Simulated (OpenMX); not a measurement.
Runs of OpenMX 3.8.5 on ZrB. The structure is cubic, space group Fm-3m (No. 225). The conventional cell has a = 4.650 Å, b = 4.650 Å, c = 4.650 Å, α = 90.00°, β = 90.00°, γ = 90.00°. Zr (site symmetry m-3m) has 6 B at 2.33 Å as nearest neighbours. B (site symmetry m-3m) has 6 Zr at 2.33 Å as nearest neighbours. 

```csv
cell,pressure (GPa)
"Fm-3m, 12.57 Å³/atom",35.0
"Fm-3m, 11.56 Å³/atom",62.0
"Fm-3m, 13.57 Å³/atom",(b)
"Fm-3m, 11.06 Å³/atom",(a)
"Fm-3m, 13.07 Å³/atom",24.7
"Fm-3m, 12.07 Å³/atom",47.3
```

Alike in all rows: task band structure; level PBE; potentials or basis OpenMX 2013 PBE set, Zr7.0-s3p2d2, B7.0-s2p2d1, grid cutoff 400 Ry; no spin polarisation; k mesh 7 × 7 × 7; smearing fermi-dirac 0.05 eV.

Estimate the missing entries.

(a) 77.9; (b) 15.9.

Caveats: the basis of atomic orbitals isn't converged, which shifts pressures, moduli and gaps; the cell as given lies far from equilibrium (some runs).

Cost: 6 timed runs behind this (PBE band structure; inputs of 2 atoms) took 73 s to 1.7 min of wall time each (median 89 s), on one thread of Arm Neoverse V1. Launch command: `openmx ZrB.dat -nt 1 > ZrB.std`. The hosts were shared with other jobs.
